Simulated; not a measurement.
# An O vacancy in beta-gallia Al2O3, 119 atoms, charge 0, part 2 of 2

PAW.

### Step 4. Elastic band between the two sites

File in.yaml:

```yaml
crystal:
  lattice:
    - [11.812517, 0.000000, -0.029897]
    - [0.000000, 8.757462, 0.000000]
    - [-2.711616, 0.000000, 10.939057]
  atoms:
    - { symbol: Al, position: [0.408895, 0.166723, 0.101813] }
    - { symbol: Al, position: [0.415647, 0.181571, 0.603597] }
    - { symbol: Al, position: [0.408954, 0.500140, 0.101824] }
    - { symbol: Al, position: [0.415639, 0.485335, 0.603610] }
    # ... 23 atom lines left out here ...
    - { symbol: Al, position: [0.661971, 0.333472, 0.660506] }
    # ... 22 atom lines left out here ...
    - { symbol: O, position: [0.340548, 0.499741, 0.445897] }
    # ... 47 atom lines left out here ...
    - { symbol: O, position: [0.505028, 0.333404, 0.867443] }
    # ... 3 atom lines left out here ...
    - { symbol: O, position: [0.657446, 0.169221, 0.555252] }
    # ... 1 atom line left out here ...
    - { symbol: O, position: [0.657473, 0.497682, 0.555246] }
    # ... 3 atom lines left out here ...
    - { symbol: O, position: [0.672566, 0.168748, 0.782400] }
    # ... 1 atom line left out here ...
    - { symbol: O, position: [0.672560, 0.498167, 0.782426] }
    # ... 8 atom lines left out here ...
  symmetry: { detect: false }
kpoints:
  mp_grid: { grid: [1, 1, 1], shift: [0.25, 0.25, 0.25] }
hamiltonian:
  xc: pbesol
scf:
  occupations: { method: fermi_dirac, width: 0.01 }
neb:
  images: 5
  f_tol: 0.06
  max_iterations: 90
  relax_end_points: true
  final_atoms:
    - { symbol: Al, position: [0.408895, 0.166723, 0.101813] }
    - { symbol: Al, position: [0.415647, 0.181571, 0.603597] }
    - { symbol: Al, position: [0.408954, 0.500140, 0.101824] }
    - { symbol: Al, position: [0.415639, 0.485335, 0.603610] }
    # ... 23 atom lines left out here ...
    - { symbol: Al, position: [0.661971, 0.333472, 0.660506] }
    # ... 22 atom lines left out here ...
    - { symbol: O, position: [0.340548, 0.499741, 0.445897] }
    # ... 47 atom lines left out here ...
    - { symbol: O, position: [0.495050, 0.333330, 0.628410] }
    # ... 3 atom lines left out here ...
    - { symbol: O, position: [0.657446, 0.169221, 0.555252] }
    # ... 1 atom line left out here ...
    - { symbol: O, position: [0.657473, 0.497682, 0.555246] }
    # ... 3 atom lines left out here ...
    - { symbol: O, position: [0.672566, 0.168748, 0.782400] }
    # ... 1 atom line left out here ...
    - { symbol: O, position: [0.672560, 0.498167, 0.782426] }
    # ... 8 atom lines left out here ...
```

Launch:

```sh
$ dft run in.yaml --threads 8 --pin off --max-ram 118750MiB --runs-dir r --events-out ev --progress --plain --backend cuda --devices 0, --max-vram 170GiB
```

From the report of the run (the log itself wasn't saved):

| item | value |
| --- | --- |
| plane waves | 22079 |
| k points | 1 |
| bands | 404 |
| electrons | 570 |
| SCF iterations of the last step | 7 |
| free energy (eV) | -65173.4628 |
| E at zero smearing (eV) | -65173.4628 |
| Fermi energy (eV) | 9.954 |
| largest force (eV/Å) | 0.045 on atom 28 |

It took 31 s on 1 × NVIDIA GB200 with 8 threads of Arm Neoverse-V2, shared host; peak host memory 2.6 GiB.

The converged band, image by image:

| image | path (Å) | energy (eV) | O99: x | y | z (Å) |
| --- | --- | --- | --- | --- | --- |
| 0 | 0.00 | 0.000 | 3.614 | 2.920 | 9.474 |
| 1 | 0.49 | 0.402 | 3.692 | 2.920 | 9.103 |
| 2 | 0.97 | 2.050 | 3.812 | 2.920 | 8.656 |
| 3 | 1.46 | 3.667 | 3.873 | 2.920 | 8.190 |
| 4 | 1.95 | 2.052 | 3.933 | 2.920 | 7.725 |
| 5 | 2.44 | 0.404 | 4.054 | 2.920 | 7.279 |
| 6 | 2.92 | 0.000 | 4.132 | 2.920 | 6.907 |

At the highest image the nearest atoms to O99 are Al2 at 2.16 Å, Al40 at 2.16 Å, Al4 at 2.16 Å, Al38 at 2.16 Å, Al34 at 2.37 Å.

The barrier read from these images is 3.67 eV, at the single k point (¼, ¼, ¼) in a cell of 119 atoms.

### Step 5. HSE06 on the same atoms

File in.yaml:

```yaml
crystal:
  lattice:
    - [11.812517, 0.000000, -0.029897]
    - [0.000000, 8.757462, 0.000000]
    - [-2.711616, 0.000000, 10.939057]
  atoms:
    - { symbol: Al, position: [0.409360, 0.167500, 0.101138] }
    - { symbol: Al, position: [0.413222, 0.178373, 0.608132] }
    - { symbol: Al, position: [0.409356, 0.499393, 0.101137] }
    - { symbol: Al, position: [0.413220, 0.488591, 0.608140] }
    - { symbol: Al, position: [0.408302, 0.833447, 0.101853] }
    - { symbol: Al, position: [0.411213, 0.833481, 0.603045] }
    - { symbol: Al, position: [0.159916, 0.166685, 0.160068] }
    - { symbol: Al, position: [0.154843, 0.164701, 0.656141] }
    - { symbol: Al, position: [0.159919, 0.500221, 0.160071] }
    - { symbol: Al, position: [0.154842, 0.502197, 0.656136] }
    - { symbol: Al, position: [0.160346, 0.833462, 0.160239] }
    - { symbol: Al, position: [0.157363, 0.833452, 0.658553] }
    - { symbol: Al, position: [0.089097, 0.999720, 0.397238] }
    - { symbol: Al, position: [0.091818, 0.999020, 0.898979] }
    - { symbol: Al, position: [0.089134, 0.333448, 0.397370] }
    - { symbol: Al, position: [0.090240, 0.333457, 0.899307] }
    - { symbol: Al, position: [0.089106, 0.667170, 0.397240] }
    - { symbol: Al, position: [0.091821, 0.667890, 0.898986] }
    - { symbol: Al, position: [0.911027, 0.999729, 0.102965] }
    - { symbol: Al, position: [0.908311, 0.999009, 0.601219] }
    - { symbol: Al, position: [0.911001, 0.333452, 0.102837] }
    - { symbol: Al, position: [0.909894, 0.333443, 0.600898] }
    - { symbol: Al, position: [0.911036, 0.667180, 0.102967] }
    - { symbol: Al, position: [0.908313, 0.667879, 0.601226] }
    - { symbol: Al, position: [0.656324, 0.000515, 0.156223] }
    - { symbol: Al, position: [0.657583, 0.999927, 0.661356] }
    - { symbol: Al, position: [0.657181, 0.333449, 0.156073] }
    - { symbol: Al, position: [0.667486, 0.333456, 0.669570] }
    - { symbol: Al, position: [0.656321, 0.666364, 0.156219] }
    - { symbol: Al, position: [0.657579, 0.666977, 0.661358] }
    - { symbol: Al, position: [0.343813, 0.000536, 0.343985] }
    - { symbol: Al, position: [0.342553, 0.999923, 0.838845] }
    - { symbol: Al, position: [0.342952, 0.333451, 0.344131] }
    - { symbol: Al, position: [0.332649, 0.333444, 0.830635] }
    - { symbol: Al, position: [0.343810, 0.666385, 0.343982] }
    - { symbol: Al, position: [0.342549, 0.666972, 0.838847] }
    - { symbol: Al, position: [0.590778, 0.167508, 0.399069] }
    - { symbol: Al, position: [0.586911, 0.178309, 0.892062] }
    - { symbol: Al, position: [0.590774, 0.499400, 0.399067] }
    - { symbol: Al, position: [0.586909, 0.488525, 0.892069] }
    - { symbol: Al, position: [0.591830, 0.833452, 0.398350] }
    - { symbol: Al, position: [0.588919, 0.833419, 0.897158] }
    - { symbol: Al, position: [0.840214, 0.166679, 0.340134] }
    - { symbol: Al, position: [0.845290, 0.164704, 0.844070] }
    - { symbol: Al, position: [0.840217, 0.500215, 0.340137] }
    - { symbol: Al, position: [0.845289, 0.502197, 0.844064] }
    - { symbol: Al, position: [0.839788, 0.833437, 0.339966] }
    - { symbol: Al, position: [0.842769, 0.833448, 0.841652] }
    - { symbol: O, position: [0.342080, 0.167086, 0.448331] }
    - { symbol: O, position: [0.345650, 0.172455, 0.941493] }
    - { symbol: O, position: [0.342077, 0.499791, 0.448352] }
    - { symbol: O, position: [0.345644, 0.494423, 0.941490] }
    - { symbol: O, position: [0.340590, 0.833459, 0.446570] }
    - { symbol: O, position: [0.339989, 0.833443, 0.944167] }
    - { symbol: O, position: [0.327598, 0.166910, 0.217711] }
    - { symbol: O, position: [0.319560, 0.163706, 0.714226] }
    - { symbol: O, position: [0.327597, 0.500005, 0.217711] }
    - { symbol: O, position: [0.319540, 0.503212, 0.714216] }
    - { symbol: O, position: [0.327596, 0.833459, 0.218576] }
    - { symbol: O, position: [0.326459, 0.833458, 0.716274] }
    - { symbol: O, position: [0.003121, 0.166610, 0.370751] }
    - { symbol: O, position: [0.006574, 0.165686, 0.872571] }
    - { symbol: O, position: [0.003124, 0.500280, 0.370756] }
    - { symbol: O, position: [0.006577, 0.501222, 0.872566] }
    - { symbol: O, position: [0.002509, 0.833439, 0.370163] }
    - { symbol: O, position: [0.005714, 0.833458, 0.872154] }
    - { symbol: O, position: [0.164428, 0.000324, 0.055411] }
    - { symbol: O, position: [0.158420, 0.998605, 0.553635] }
    - { symbol: O, position: [0.163587, 0.333453, 0.055237] }
    - { symbol: O, position: [0.157483, 0.333448, 0.554062] }
    - { symbol: O, position: [0.164425, 0.666594, 0.055414] }
    - { symbol: O, position: [0.158427, 0.668297, 0.553632] }
    - { symbol: O, position: [0.835707, 0.000306, 0.444791] }
    - { symbol: O, position: [0.841706, 0.998603, 0.946573] }
    - { symbol: O, position: [0.836544, 0.333447, 0.444969] }
    - { symbol: O, position: [0.842650, 0.333451, 0.946145] }
    - { symbol: O, position: [0.835704, 0.666575, 0.444794] }
    - { symbol: O, position: [0.841713, 0.668295, 0.946569] }
    - { symbol: O, position: [0.174339, 0.000490, 0.284495] }
    - { symbol: O, position: [0.172935, 0.999040, 0.783550] }
    - { symbol: O, position: [0.174117, 0.333449, 0.284406] }
    - { symbol: O, position: [0.169210, 0.333449, 0.781672] }
    - { symbol: O, position: [0.174352, 0.666411, 0.284508] }
    - { symbol: O, position: [0.172942, 0.667873, 0.783559] }
    - { symbol: O, position: [0.825782, 0.000488, 0.215697] }
    - { symbol: O, position: [0.827190, 0.999028, 0.716646] }
    - { symbol: O, position: [0.826015, 0.333451, 0.215798] }
    - { symbol: O, position: [0.830926, 0.333451, 0.718534] }
    - { symbol: O, position: [0.825794, 0.666410, 0.215711] }
    - { symbol: O, position: [0.827196, 0.667860, 0.716655] }
    - { symbol: O, position: [0.493615, 0.000125, 0.127886] }
    - { symbol: O, position: [0.494745, 0.003916, 0.631257] }
    - { symbol: O, position: [0.495050, 0.333452, 0.128759] }
    - { symbol: O, position: [0.493610, 0.666777, 0.127878] }
    - { symbol: O, position: [0.494734, 0.663043, 0.631241] }
    - { symbol: O, position: [0.506523, 0.000124, 0.372324] }
    - { symbol: O, position: [0.505398, 0.003857, 0.868959] }
    - { symbol: O, position: [0.505085, 0.333449, 0.371447] }
    - { symbol: O, position: [0.500056, 0.333450, 0.750099] }
    - { symbol: O, position: [0.506519, 0.666774, 0.372317] }
    - { symbol: O, position: [0.505387, 0.662983, 0.868943] }
    - { symbol: O, position: [0.658057, 0.167108, 0.051851] }
    - { symbol: O, position: [0.654490, 0.172477, 0.558715] }
    - { symbol: O, position: [0.658053, 0.499814, 0.051871] }
    - { symbol: O, position: [0.654484, 0.494445, 0.558713] }
    - { symbol: O, position: [0.659544, 0.833441, 0.053633] }
    - { symbol: O, position: [0.660143, 0.833458, 0.556036] }
    - { symbol: O, position: [0.672536, 0.166894, 0.282494] }
    - { symbol: O, position: [0.680590, 0.163692, 0.785986] }
    - { symbol: O, position: [0.672535, 0.499991, 0.282494] }
    - { symbol: O, position: [0.680572, 0.503190, 0.785976] }
    - { symbol: O, position: [0.672537, 0.833441, 0.281627] }
    - { symbol: O, position: [0.673673, 0.833442, 0.783929] }
    - { symbol: O, position: [0.997010, 0.166619, 0.129451] }
    - { symbol: O, position: [0.993555, 0.165677, 0.627639] }
    - { symbol: O, position: [0.997012, 0.500292, 0.129456] }
    - { symbol: O, position: [0.993559, 0.501214, 0.627634] }
    - { symbol: O, position: [0.997624, 0.833460, 0.130041] }
    - { symbol: O, position: [0.994418, 0.833442, 0.628049] }
  symmetry: { detect: false }
kpoints:
  mp_grid: { grid: [1, 1, 1], shift: [0.25, 0.25, 0.25] }
hamiltonian:
  xc: hse06
scf:
  occupations: { method: fermi_dirac, width: 0.01 }
output:
  forces: true
  eigenvalues: true
  populations: true
  eigenstates: { kpoints: [[0.25, 0.25, 0.25]], e_range: [-6.0, 6.0], localisation: true }
```

Launch:

```sh
$ dft run in.yaml --threads 8 --pin off --max-ram 118750MiB --runs-dir r --events-out ev --progress --plain --backend cuda --devices 0, --max-vram 170GiB
```

From the report of the run (the log itself wasn't saved):

| item | value |
| --- | --- |
| plane waves | 22079 |
| k points | 1 |
| bands | 404 |
| electrons | 570 |
| SCF iterations | 19 |
| outer exchange loops | 2 |
| free energy (eV) | -66273.8941 |
| E at zero smearing (eV) | -66273.8941 |
| Fermi energy (eV) | 10.002 |
| largest force (eV/Å) | 0.199 on atom 2 |

Run time: 24 s. Hardware: 1 × NVIDIA GB200 with 8 threads of Arm Neoverse-V2, shared host; peak host memory 4 GiB.

At the single k point (¼, ¼, ¼) the filled levels end at 8.874 eV and the empty ones begin at 11.130 eV, a spacing of 2.26 eV.

Frontier states and how far they spread:

| level (eV) | spin | filling | atoms sharing it | main element | its share | largest atom |
| --- | --- | --- | --- | --- | --- | --- |
| 0.00 | both | 2.00 | 11.6 | Al | 0.60 | Al4 (0.13) |
| 2.26 | both | 0.00 | 10.4 | Al | 0.52 | O99 (0.19) |

### Step 6. Results

What follows sums up all 2 parts.

```
                   level         time  top filled to lowest empty (eV)
      PBEsol, relaxation  5.8 s (GPU)                             3.85
                   HSE06   25 s (GPU)                             5.15
HSE06, at the band's top   24 s (GPU)                             2.26
```

| quantity | value |
| --- | --- |
| relaxation | 6 recorded steps, 1.65 eV gained |
| largest shift | 0.14 Å (Al4) |
| barrier forwards, backwards | 3.67, 3.67 eV |
| jump | O by 2.62 Å |
| band iterations | 5 |
| top less start by HSE06 | 4.35 eV |

**What this shows.** The relaxation lowers the energy by 1.65 eV; the largest shift is 0.14 Å (Al4). The PBEsol barrier is 3.67 eV forwards and 3.67 eV back, about 142 times kT at 300 K. The cell's size and k points aren't converged for it. The top is a first-order saddle. On the same two geometries HSE06 gives 4.35 eV. At the same k points, PBEsol gives a spacing 1.30 eV smaller than the 5.15 eV of HSE06. In a defect cell this spacing can involve defect levels, so it need not be the gap.
